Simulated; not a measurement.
# InRu2: a trial structure relaxed, part 3 of 3

Aim: relax InRu2 from this start, AlB2 type (P6/mmm, No. 191), and see where it ends.

DFT r2SCAN, scalar-relativistic, plane waves, PAW. Earlier steps stand in the parts before.

### Step 4. Rough relaxation on the coarse mesh

Input file input.yaml:

```yaml
crystal:
  lattice:
    - [4.3781646376, 0.0, 0.0]
    - [-2.1890823188, 3.7916017981, 0.0]
    - [0.0, 0.0, 2.8772410418]
  atoms:
    - { symbol: In, position: [0.0, 0.0, 0.0] }
    - { symbol: Ru, position: [0.3333333333, 0.6666666667, 0.5] }
    - { symbol: Ru, position: [0.6666666667, 0.3333333333, 0.5] }
basis:
  ecutwfc: 500
kpoints:
  mp_grid: { grid: [6, 6, 6] }
hamiltonian:
  xc: r2scan
scf:
  occupations: { method: gaussian, width: 0.1 }
  lower_state_search: "off"
output:
  forces: true
  stress: true
  eigenvalues: true
relax:
  adjacent_minimum: "off"
  f_tol: 0.04
  max_steps: 70
  cell: { stress_tol: 0.4 }
```

The run is started by

```sh
dft run input.yaml --threads 1 --pin off --max-ram 2560MiB --backend cpu --events-out ev --progress --plain --runs-dir out
```

Output:

```text
Warning: RAYON_NUM_THREADS=1 ignored (pool sized by the plan → 1); use --threads N
Engine: dft, aarch64-unknown-linux-gnu
Pseudopotentials: kind: paw
Pseudopotential: In, paw, valence charge 13, recommended cutoff 500 eV (meta_gga), In.paw
Pseudopotential: Ru, paw, valence charge 16, recommended cutoff 500 eV (meta_gga), Ru.paw
Functional definition: r2SCAN
  parameter k0 = 0.174
  parameter k1 = 0.065
  parameter a1 = 4.9479
  exchange = r2scan_x(k0 = k0, k1 = k1, a1 = a1)
  correlation = r2scan_c
Crystal: 3 atoms, lattice volume = 47.763 Å³
Basis set: ecut = 500 eV, 1217 PW (Γ), exchange–correlation on 128×128×96 points (64 copies of the dense FFT grid, shifted against one another)
Bands: 27, of which v1, the nominal top of the filled ones, is band 23 counted from 1 (22 counted from 0)
Symmetry: 24 space group operations
Space group: P6/mmm (ITA 191), of the structure as read, at distance tolerance 3.6e-5 Å
k-points: 28 of 216
Non-local potential: In, projectors of the file, l = 0: 2, l = 1: 2, l = 2: 2, l = 3: 2
Non-local potential: Ru, projectors of the file, l = 0: 3, l = 1: 2, l = 2: 2, l = 3: 1
PAW form: soft (Blöchl's): semilocal exchange-correlation on the pseudo side does not see the compensation charge
PAW frozen core: In, regenerated for the run's functional (the file was generated under x = pbe(κ = 0.804, μ = 0.2195149727645171), c = pbe(β = 0.06672455060314922))
PAW frozen core: Ru, regenerated for the run's functional (the file was generated under x = pbe(κ = 0.804, μ = 0.2195149727645171), c = pbe(β = 0.06672455060314922))
PAW one-centre angular grid: In, 590 points (default); XC on 289 of its mesh's 2783 points in the sphere
PAW one-centre angular grid: Ru, 590 points (default); XC on 160 Gauss nodes
Initial density: superposition of atomic densities (neutral atoms: chi_scale 0, normalization atom), corrected by the library's trained network
Initial wavefunctions: pseudopotential atomic-orbital guess
Functional: x = r2scan, c = r2scan; τ floored in thin density (d = 2e-4 eV/Å³)
SCF iter   1: F=-17392.306864 eV  HF=-17392.306094 eV  |F-HF|=7.70e-4  |Δ(HF+E_count)|=         —  Δρ=1.32e-2  dr2=4.75e-2  dr2_τ=2.15e-2  ethr=1.77e-3  ⟨swp⟩=5.5  Hψ=2896  notcnv=0
preconditioner: auto → none  [metal: Δε(μ)=0.018 eV  Ē_g=9.928 eV  σ=0.100 eV  W_gap=0.10  n_scr=8 (ndim 8)  ℏωp=28.9 eV  f_vac=0.000  D(μ)=4.28/eV (n_scr^D=56)  sad-step TF]
SCF iter   2: F=-17392.318116 eV  HF=-17392.322138 eV  |F-HF|=4.02e-3  |Δ(HF+E_count)|=   1.60e-2  Δρ=6.46e-3  dr2=1.39e-2  dr2_τ=3.25e-4  ethr=1.06e-4  ⟨swp⟩=2.3  Hψ=1481  notcnv=0  defer=1
SCF iter   3: F=-17392.316913 eV  HF=-17392.323188 eV  |F-HF|=6.27e-3  |Δ(HF+E_count)|=   1.05e-3  Δρ=3.26e-3  dr2=7.34e-3  dr2_τ=5.63e-4  ethr=3.08e-5  ⟨swp⟩=2.4  Hψ=1354  notcnv=0  defer=1
SCF iter   4: F=-17392.321390 eV  HF=-17392.321501 eV  |F-HF|=1.10e-4  |Δ(HF+E_count)|=   1.69e-3  Δρ=1.01e-3  dr2=3.72e-4  dr2_τ=4.23e-5  ethr=1.63e-5  ⟨swp⟩=2.1  Hψ=1138  notcnv=0  defer=1
SCF iter   5: F=-17392.321547 eV  HF=-17392.321552 eV  |F-HF|=4.74e-6  |Δ(HF+E_count)|=   5.12e-5  Δρ=2.61e-4  dr2=2.44e-5  dr2_τ=1.12e-6  ethr=8.27e-7  ⟨swp⟩=2.0  Hψ=1330  notcnv=0  defer=1
SCF iter   6: F=-17392.321565 eV  HF=-17392.321564 eV  |F-HF|=2.56e-7  |Δ(HF+E_count)|=   1.23e-5  Δρ=4.80e-5  dr2=6.53e-7  dr2_τ=6.49e-8  ethr=5.43e-8  ⟨swp⟩=2.0  Hψ=1107  notcnv=0  defer=1
SCF iter   7: F=-17392.321565 eV  HF=-17392.321565 eV  |F-HF|=6.19e-8  |Δ(HF+E_count)|=   5.61e-7  Δρ=1.20e-5  dr2=2.47e-8  dr2_τ=2.17e-9  ethr=2.22e-10  ⟨swp⟩=7.1  Hψ=3578  notcnv=0
SCF 1 converged in 7 iterations: F = -17392.321565 eV  dr2 = 2.47e-8
relax step   1: F+E_penalty+E_count = -17392.32156506 eV  Δ(F+E_penalty+E_count) = +0.000e0 eV  max|allowed force component| = 6.476e-17 eV/Å  Δτ_max = 0.0000 Å  P = +0.843 GPa  Ω = 47.763 Å³  (7 SCF iters, dr2 threshold 1.00e-7 eV, accepted)
Crystal: 3 atoms, lattice volume = 48.218 Å³
Basis set: ecut = 500 eV, 1223 PW (Γ), exchange–correlation on 128×128×96 points (64 copies of the dense FFT grid, shifted against one another)
Initial density: handed on by an earlier stage of this run
Initial wavefunctions: those handed on with the density
iter 1 solved again at ethr=1.60e-6 eV; its pass at ethr=3.10e-3 eV (dr2=7.18e-4 eV) is discarded
SCF iter   1: F=-17392.320153 eV  HF=-17392.314107 eV  |F-HF|=6.05e-3  |Δ(HF+E_count)|=         —  Δρ=1.07e-3  dr2=7.04e-4  dr2_τ=4.63e-3  ethr=1.60e-6  ⟨swp⟩=2.0  Hψ=3813  notcnv=0
preconditioner: auto → none  [metal: Δε(μ)=0.023 eV  Ē_g=9.820 eV  σ=0.100 eV  W_gap=0.13  n_scr=8 (ndim 8)  ℏωp=28.8 eV  f_vac=0.000  D(μ)=4.96/eV (n_scr^D=56)]
SCF iter   2: F=-17392.320178 eV  HF=-17392.321126 eV  |F-HF|=9.48e-4  |Δ(HF+E_count)|=   7.02e-3  Δρ=1.28e-3  dr2=1.10e-3  dr2_τ=1.17e-4  ethr=1.56e-6  ⟨swp⟩=2.3  Hψ=1513  notcnv=0
SCF iter   3: F=-17392.320776 eV  HF=-17392.320889 eV  |F-HF|=1.13e-4  |Δ(HF+E_count)|=   2.37e-4  Δρ=5.06e-4  dr2=1.48e-4  dr2_τ=5.99e-6  ethr=1.56e-6  ⟨swp⟩=2.0  Hψ=1084  notcnv=0
SCF iter   4: F=-17392.320865 eV  HF=-17392.320869 eV  |F-HF|=4.70e-6  |Δ(HF+E_count)|=   2.01e-5  Δρ=1.21e-4  dr2=7.32e-6  dr2_τ=4.76e-7  ethr=3.29e-7  ⟨swp⟩=2.1  Hψ=1054  notcnv=0
SCF iter   5: F=-17392.320864 eV  HF=-17392.320870 eV  |F-HF|=5.96e-6  |Δ(HF+E_count)|=   5.59e-7  Δρ=1.08e-4  dr2=7.53e-6  dr2_τ=3.61e-7  ethr=1.63e-8  ⟨swp⟩=2.4  Hψ=1064  notcnv=0
SCF iter   6: F=-17392.320867 eV  HF=-17392.320869 eV  |F-HF|=1.32e-6  |Δ(HF+E_count)|=   1.32e-6  Δρ=5.09e-5  dr2=1.65e-6  dr2_τ=7.05e-8  ethr=1.63e-8  ⟨swp⟩=1.4  Hψ=806  notcnv=0
SCF iter   7: F=-17392.320868 eV  HF=-17392.320868 eV  |F-HF|=1.19e-7  |Δ(HF+E_count)|=   3.39e-7  Δρ=1.61e-5  dr2=1.55e-7  dr2_τ=7.47e-9  ethr=6.67e-10  ⟨swp⟩=3.1  Hψ=2881  notcnv=0
SCF 2 converged in 7 iterations: F = -17392.320868 eV  dr2 = 1.55e-7
relax step   2: F+E_penalty+E_count = -17392.32086809 eV  Δ(F+E_penalty+E_count) = +6.970e-4 eV  max|allowed force component| = 4.626e-18 eV/Å  Δτ_max = 0.0000 Å  P = -1.175 GPa  Ω = 48.218 Å³  energy of the carried Pulay correction = -2.498e-4 eV  (7 SCF iters, dr2 threshold 3.00e-7 eV, rejected (line search))
Crystal: 3 atoms, lattice volume = 47.938 Å³
iter 1 solved again at ethr=6.44e-7 eV; its pass at ethr=3.10e-3 eV (dr2=2.90e-4 eV) is discarded
SCF iter   1: F=-17392.321796 eV  HF=-17392.319533 eV  |F-HF|=2.26e-3  |Δ(HF+E_count)|=         —  Δρ=6.21e-4  dr2=2.41e-4  dr2_τ=1.69e-3  ethr=6.44e-7  ⟨swp⟩=2.0  Hψ=3772  notcnv=0
preconditioner: auto → none  [metal: Δε(μ)=0.021 eV  Ē_g=9.867 eV  σ=0.100 eV  W_gap=0.12  n_scr=8 (ndim 8)  ℏωp=28.9 eV  f_vac=0.000  D(μ)=4.87/eV (n_scr^D=56)]
SCF iter   2: F=-17392.321815 eV  HF=-17392.322129 eV  |F-HF|=3.14e-4  |Δ(HF+E_count)|=   2.60e-3  Δρ=7.40e-4  dr2=3.65e-4  dr2_τ=3.90e-5  ethr=5.35e-7  ⟨swp⟩=2.3  Hψ=1514  notcnv=0
SCF iter   3: F=-17392.322014 eV  HF=-17392.322049 eV  |F-HF|=3.49e-5  |Δ(HF+E_count)|=   8.06e-5  Δρ=2.85e-4  dr2=4.61e-5  dr2_τ=1.94e-6  ethr=5.35e-7  ⟨swp⟩=2.0  Hψ=1088  notcnv=0
SCF iter   4: F=-17392.322039 eV  HF=-17392.322040 eV  |F-HF|=1.65e-6  |Δ(HF+E_count)|=   8.29e-6  Δρ=7.27e-5  dr2=2.59e-6  dr2_τ=1.81e-7  ethr=1.02e-7  ⟨swp⟩=2.1  Hψ=1180  notcnv=0
SCF iter   5: F=-17392.322044 eV  HF=-17392.322046 eV  |F-HF|=2.18e-6  |Δ(HF+E_count)|=   5.84e-6  Δρ=6.52e-5  dr2=2.77e-6  dr2_τ=1.34e-7  ethr=5.75e-9  ⟨swp⟩=2.1  Hψ=1113  notcnv=0
SCF iter   6: F=-17392.322045 eV  HF=-17392.322046 eV  |F-HF|=3.83e-7  |Δ(HF+E_count)|=   5.16e-7  Δρ=2.75e-5  dr2=4.85e-7  dr2_τ=2.00e-8  ethr=5.75e-9  ⟨swp⟩=2.2  Hψ=950  notcnv=0
SCF iter   7: F=-17392.322045 eV  HF=-17392.322045 eV  |F-HF|=3.10e-8  |Δ(HF+E_count)|=   1.02e-7  Δρ=8.17e-6  dr2=4.03e-8  dr2_τ=1.95e-9  ethr=1.08e-9  ⟨swp⟩=2.0  Hψ=954  notcnv=0
SCF iter   8: F=-17392.322045 eV  HF=-17392.322045 eV  |F-HF|=5.36e-9  |Δ(HF+E_count)|=   7.19e-9  Δρ=3.31e-6  dr2=6.85e-9  dr2_τ=3.67e-10  ethr=8.96e-11  ⟨swp⟩=2.2  Hψ=963  notcnv=0
SCF iter   9: F=-17392.322045 eV  HF=-17392.322045 eV  |F-HF|=1.09e-10  |Δ(HF+E_count)|=   1.43e-9  Δρ=5.10e-7  dr2=1.43e-10  dr2_τ=8.49e-12  ethr=4.27e-12  ⟨swp⟩=4.9  Hψ=2553  notcnv=0
SCF 3 converged in 9 iterations: F = -17392.322045 eV  dr2 = 1.43e-10
relax step   3: F+E_penalty+E_count = -17392.32204549 eV  Δ(F+E_penalty+E_count) = -4.804e-4 eV  max|allowed force component| = 4.009e-17 eV/Å  Δτ_max = 0.0000 Å  P = +0.008 GPa  Ω = 47.938 Å³  energy of the carried Pulay correction = -9.617e-5 eV  (9 SCF iters, accepted)
Initial wavefunctions: pseudopotential atomic-orbital guess (no wavefunctions were taken with the density)
iter 1 solved again at ethr=2.11e-8 eV; its pass at ethr=3.10e-3 eV (dr2=9.49e-6 eV) is discarded
SCF iter   1: F=-17392.322139 eV  HF=-17392.322062 eV  |F-HF|=7.69e-5  |Δ(HF+E_count)|=         —  Δρ=1.64e-4  dr2=2.36e-7  dr2_τ=8.33e-8  ethr=2.11e-8  ⟨swp⟩=3.8  Hψ=5402  notcnv=0
preconditioner: auto → none  [metal: Δε(μ)=0.022 eV  Ē_g=9.863 eV  σ=0.100 eV  W_gap=0.12  n_scr=8 (ndim 8)  ℏωp=28.9 eV  f_vac=0.000  D(μ)=4.88/eV (n_scr^D=56)]
SCF iter   2: F=-17392.322140 eV  HF=-17392.322118 eV  |F-HF|=2.15e-5  |Δ(HF+E_count)|=   5.62e-5  Δρ=8.19e-5  dr2=6.11e-8  dr2_τ=1.03e-6  ethr=5.24e-10  ⟨swp⟩=2.0  Hψ=1150  notcnv=0
SCF iter   3: F=-17392.322140 eV  HF=-17392.322140 eV  |F-HF|=5.78e-8  |Δ(HF+E_count)|=   2.15e-5  Δρ=1.07e-5  dr2=5.90e-8  dr2_τ=9.65e-9  ethr=1.36e-10  ⟨swp⟩=2.3  Hψ=1316  notcnv=0
SCF iter   4: F=-17392.322140 eV  HF=-17392.322140 eV  |F-HF|=8.32e-9  |Δ(HF+E_count)|=   8.64e-8  Δρ=1.98e-6  dr2=3.44e-10  dr2_τ=3.02e-10  ethr=4.27e-12  ⟨swp⟩=3.8  Hψ=3198  notcnv=0
SCF 4 converged in 4 iterations: F = -17392.322140 eV  dr2 = 3.44e-10
relax step   4: F+E_penalty+E_count = -17392.32213962 eV  Δ(F+E_penalty+E_count) = -9.413e-5 eV  max|allowed force component| = 4.009e-17 eV/Å  Δτ_max = 0.0000 Å  P = +0.009 GPa  Ω = 47.938 Å³  stress off target by 8.55e-2 GPa  SCF on the basis re-selected at this cell (its energy is not comparable with the rows above)  (4 SCF iters)
basis re-selected at this cell: Δ(F+E_penalty+E_count) = -9.413e-5 eV, ΔP = +0.002 GPa vs the last step (what re-selecting the basis moved, of the pressure what is left beyond the Pulay correction that the steps carried, after the strain that the cell walked since its last selection, with what the two solves' SCF thresholds leave and, on support functions, any second-order correction that the steps lacked; it is no measure of the basis error at this ecutwfc). This SCF's stress stands 8.55e-2 GPa from its target on what of the cell is left free (relax.cell.stress_tol is 4.00e-1 GPa) and its largest allowed force component is 4.01e-17 eV/Å (relax.f_tol is 4.00e-2 eV/Å): within both
SCF converged after 4 iterations
Free energy (F): -17392.322140 eV
Harris-Foulkes:  -17392.322140 eV  (|F-HF|=8.32e-9)
Internal energy: -17392.297749 eV  (E = F + TS)
E sigma→0 (E₀):  -17392.309944 eV
Entropy (-TS):   -0.024391 eV (-8.130 meV/atom)
Fermi energy:    18.933708 eV
--- Per-component energies (eV) ---
  E_band       = -183.125569
  E_kinetic    = 1276.969515
  E_local      = -3734.943528  (includes V_loc(G=0)·N_el)
  E_nonlocal   = 1058.946618
  E_hartree    = 1293.149448
  E_xc         = -568.916855
  E_vxc        = -639.905948  (∫ρ·V_xc dr)
  E_paw        = -11146.069975  (= ΣΔE_a)
  E_vpaw       = -775.526535  (= ΣTr[D̂ρ^β])
  E_aug_tail   = 0.000178  (compensation charges beyond the density's cutoff)
  E_vtau       = 45.035095  (kinetic-family band-sum trace: ∫τ·v_τ [+ j·A + Jᵃ·Aᵃ] dr)
  E_ewald      = -5571.776785
  E_core_change = 0.343635  (= ΣΔE_core)
  E_smearing   = -0.024391  (= −TS)
  E_closure    = 0.000000  (closes the sum)
  Σ components = -17392.322140   (vs F -17392.322140, Δ=0.00e0)
--- Forces (eV/Å), atoms counted from 1 ---
  atom   1  In    -0.00000000    -0.00000000     0.00000000
  atom   2  Ru     0.00000000    -0.00000000     0.00000000
  atom   3  Ru    -0.00000000     0.00000000    -0.00000000
  max |Σ_I F_I| component: 1.16e-17 eV/Å
--- Stress (GPa, compression-positive) ---
        0.056735       0.000000      -0.000000
        0.000000       0.056735      -0.000000
       -0.000000      -0.000000      -0.085463
  P = ⅓ Tr σ = 0.0093 GPa (0.093 kbar)
--- Band table (eV; the first three rows and the last of 28) ---
  k-point 0: bands = ["-55.7892", "-55.5949", "-25.3420", "-25.3420", "-24.7819", "-24.6591", "-24.6591", "-24.6258", "3.3038", "3.9117", "3.9117", "4.0886", "4.0886", "8.8973", "14.7562", "14.9415", "14.9415", "16.4598", "16.5531", "16.5531", "17.5508", "17.5508", "19.4833", "19.4833", "22.8270", "24.5835", "24.5835"]
  k-point 1: bands = ["-55.7823", "-55.5885", "-25.3330", "-25.3330", "-24.8622", "-24.6968", "-24.6529", "-24.6529", "3.5495", "3.9116", "3.9116", "3.9589", "3.9589", "9.4704", "15.1735", "15.2913", "15.2913", "16.3514", "16.3514", "17.1500", "17.1500", "17.3199", "18.9726", "18.9726", "23.0942", "25.2909", "25.4876"]
  k-point 2: bands = ["-55.7685", "-55.5758", "-25.3149", "-25.3149", "-25.0204", "-24.8371", "-24.6404", "-24.6404", "3.7133", "3.7133", "3.9104", "3.9104", "4.0448", "11.0986", "15.5620", "15.5807", "15.5807", "16.1156", "16.1156", "17.0266", "17.0266", "17.9839", "17.9839", "19.4797", "21.7293", "24.2864", "26.1676"]
  k-point 27: bands = ["-55.6661", "-55.6661", "-25.3907", "-25.0023", "-25.0023", "-24.9724", "-24.9724", "-24.5438", "3.6069", "3.6069", "3.9863", "3.9863", "4.3030", "12.7760", "13.6555", "14.8799", "14.8799", "16.0254", "16.0254", "18.3620", "18.6362", "19.4246", "19.4246", "20.8230", "21.0558", "22.3974", "22.3974"]
--- Relaxed structure (3 steps of the walk, 2 accepted, 1 SCFs on fresh bases) ---
  F+E_penalty+E_count = -17392.32213962 eV   max|allowed force component| = 4.009e-17 eV/Å   (the final SCF, on the basis selected at the relaxed cell)
  cell:  # Å, volume = 47.9379 Å³
    - [4.385746002447368, 0.0, 0.0]
    - [-2.192873001223684, 3.7981674526654694, 0.0]
    - [0.0, 0.0, 2.8778064240017094]
  atoms:
    - { symbol: In, position: [-4.97590025870589e-36, -1.7637022840016242e-37, 0.0] }
    - { symbol: Ru, position: [0.3333333333333333, 0.6666666666666666, 0.5] }
    - { symbol: Ru, position: [0.6666666666666666, 0.3333333333333333, 0.5] }
```

It took 27 s on 1 thread of Arm Neoverse V1, shared host; peak memory 0.46 GiB.

Step by step:

| step | energy from step 1 (eV/cell) | largest force component (eV/Å) | pressure (GPa) | volume (Å³) |
| --- | --- | --- | --- | --- |
| 1 | 0.0000 | 0.0000 | 0.84 | 47.76 |
| 2 | 0.0007 | 0.0000 | -1.17 | 48.22 |
| 3 | -0.0005 | 0.0000 | 0.01 | 47.94 |
| 4 | -0.0006 | 0.0000 | 0.01 | 47.94 |

Step 1 is the start. Step 4 repeats the geometry before it on a plane-wave basis chosen anew for that cell, so its energy need not be comparable with the rows above. Step 2 was tried and not accepted.

|  | before | after | change |
| --- | --- | --- | --- |
| a (Å) | 4.378 | 4.386 | +0.2 % |
| b (Å) | 4.378 | 4.386 | +0.2 % |
| c (Å) | 2.877 | 2.878 | 0.0 % |
| volume (Å³/atom) | 15.92 | 15.98 | +0.4 % |
| shortest distance (Å) | 2.528 | 2.532 | +0.2 % |
| space group (0.01 Å) | P6/mmm | P6/mmm | same |

The run keeps the 24 symmetry operations of the start, so it could not have lowered the symmetry.

### Step 5. Relaxing cell and atoms

Input file input.yaml:

```yaml
crystal:
  lattice:
    - [4.3857460024, 0.0, 0.0]
    - [-2.1928730012, 3.7981674527, 0.0]
    - [0.0, 0.0, 2.877806424]
  atoms:
    - { symbol: In, position: [0.0, 0.0, 0.0] }
    - { symbol: Ru, position: [0.3333333333, 0.6666666667, 0.5] }
    - { symbol: Ru, position: [0.6666666667, 0.3333333333, 0.5] }
basis:
  ecutwfc: 500
kpoints:
  mp_grid: { grid: [12, 12, 16] }
hamiltonian:
  xc: r2scan
scf:
  occupations: { method: gaussian, width: 0.1 }
output:
  forces: true
  stress: true
  eigenvalues: true
relax:
  adjacent_minimum: "off"
  f_tol: 0.01
  max_steps: 80
  cell: { stress_tol: 0.05 }
```

The run is started by

```sh
dft run input.yaml --threads 1 --pin off --max-ram 2560MiB --backend cpu --events-out ev --progress --plain --runs-dir out
```

Output, shortened:

```text
Warning: RAYON_NUM_THREADS=1 ignored (pool sized by the plan → 1); use --threads N
[...]
[... 4 set-up lines as earlier in the session ...]
[...]
Crystal: 3 atoms, lattice volume = 47.938 Å³
[...]
  cell:  # Å, volume = 47.8901 Å³
    - [4.383922316303702, 2.082978526277062e-34, 0.0]
    - [-2.191961158151851, 3.796588094136525, 2.6848927542971646e-34]
    - [0.0, 2.034297253179735e-34, 2.8773282608207214]
  atoms:
    - { symbol: In, position: [4.564861634062192e-37, 1.4085227857254822e-36, 2.9046675514616543e-37] }
    - { symbol: Ru, position: [0.33333333333333337, 0.6666666666666667, 0.5] }
    - { symbol: Ru, position: [0.6666666666666667, 0.33333333333333337, 0.5] }
```

Wall time 2.2 min (1 thread of Arm Neoverse V1, shared host); peak memory 0.62 GiB.

Relaxation path:

```
step  E - E(step 1) (eV/cell)  largest force component (eV/Å)  pressure (GPa)  volume (Å³)
   1                   0.0000                          0.0000           -0.22        47.94
   2                   0.0000                          0.0000            0.32        47.81
   3                  -0.0001                          0.0000            0.00        47.89
   4                   0.0000                          0.0000            0.00        47.89
```

Step 1 is the start. Step 4 repeats the geometry before it on a plane-wave basis chosen anew for that cell, so its energy need not be comparable with the rows above. Step 2 was tried and not accepted.

|  | before | after | change |
| --- | --- | --- | --- |
| a (Å) | 4.386 | 4.384 | 0.0 % |
| b (Å) | 4.386 | 4.384 | 0.0 % |
| c (Å) | 2.878 | 2.877 | 0.0 % |
| volume (Å³/atom) | 15.98 | 15.96 | -0.1 % |
| shortest distance (Å) | 2.532 | 2.531 | 0.0 % |
| space group (0.01 Å) | P6/mmm | P6/mmm | same |

Forces and stress were held to the start's 24 operations: a distortion of lower symmetry was not tested.

### Step 6. Variant: mp_grid.shift [0.5, 0.5, 0.5]

Input file input.yaml:

```yaml
crystal:
  lattice:
    - [4.3839223163, 0.0, 0.0]
    - [-2.1919611582, 3.7965880941, 0.0]
    - [0.0, 0.0, 2.8773282608]
  atoms:
    - { symbol: In, position: [0.0, 0.0, 0.0] }
    - { symbol: Ru, position: [0.3333333333, 0.6666666667, 0.5] }
    - { symbol: Ru, position: [0.6666666667, 0.3333333333, 0.5] }
basis:
  ecutwfc: 500
kpoints:
  mp_grid: { grid: [12, 12, 16], shift: [0.5, 0.5, 0.5] }
hamiltonian:
  xc: r2scan
scf:
  occupations: { method: gaussian, width: 0.1 }
output:
  forces: true
  eigenvalues: true
  stress: true
```

The run is started by

```sh
dft run input.yaml --threads 1 --pin off --max-ram 2560MiB --backend cpu --events-out ev --progress --plain --runs-dir out
```

Output, shortened:

```text
Warning: crystal.symmetry: narrowed to the stabiliser of the k-point mesh — unitary ops 24 → 8; excluded 16 operations that carry a point of the 12×12×16 mesh (shift [0.5, 0.5, 0.5]) off the mesh (the run samples exactly the mesh kpoints.mp_grid names, as under crystal.symmetry.detect: [...]
Warning: RAYON_NUM_THREADS=1 ignored (pool sized by the plan → 1); use --threads N
[...]
[... 3 set-up lines as earlier in the session ...]
[...]
SCF converged after 7 iterations
Free energy (F): -17392.368231 eV
[...]
E sigma→0 (E₀):  -17392.358075 eV
Entropy (-TS):   -0.020311 eV (-6.770 meV/atom)
Fermi energy:    18.970656 eV
[...]
--- Forces (eV/Å), atoms counted from 1 ---
  atom   1  In     0.00000000    -0.00000000     0.00000000
  atom   2  Ru    -0.00000629     0.00000363     0.00000000
  atom   3  Ru     0.00000629    -0.00000363    -0.00000000
[...]
--- Stress (GPa, compression-positive) ---
        0.041871      -0.039860      -0.000000
       -0.039860      -0.004156       0.000000
       -0.000000       0.000000      -0.053314
  P = ⅓ Tr σ = -0.0052 GPa (-0.052 kbar)
--- Band table (eV; the first three rows and the last of 336) ---
[... band rows left out ...]
[...]
```

It took 58 s on 1 thread of Arm Neoverse V1, shared host; peak memory 0.74 GiB.

| run | ending | energy change | pressure (GPa) | gap (eV) | force (eV/Å) | cycles | time |
| --- | --- | --- | --- | --- | --- | --- | --- |
| step 5 | converged | 0 | 0.0 | 0.00 | 0.00 | - | 2.2 min |
| variant | converged | -0.1 meV/atom | 0.0 | 0.00 | 0.00 | 7 | 58 s |

Changing the k-point mesh leaves the energy as it was (-0.1 meV/atom).

### Step 7. Results

The summary covers parts 1 to 3. Changes of volume or cell count from the first structure of part 1.

Formation energies count from the elements, computed with the same settings in runs not shown here.

```
                          quantity                                                                       value
                              cell  a = 4.384 Å, b = 4.384 Å, c = 2.877 Å, α = 90.00°, β = 90.00°, γ = 120.00°
                       space group                                                            P6/mmm (No. 191)
                            volume                                                               15.96 Å³/atom
                   gap on the mesh                                                                none (metal)
formation energy from the elements                                                              +0.291 eV/atom
```

In words: The space group stayed P6/mmm, and from the first guess the volume went from 15.68 to 15.96 Å³/atom. The formation energy of +0.29 eV/atom is positive, so the elements lie lower than this structure; another structure of the compound can lie lower.
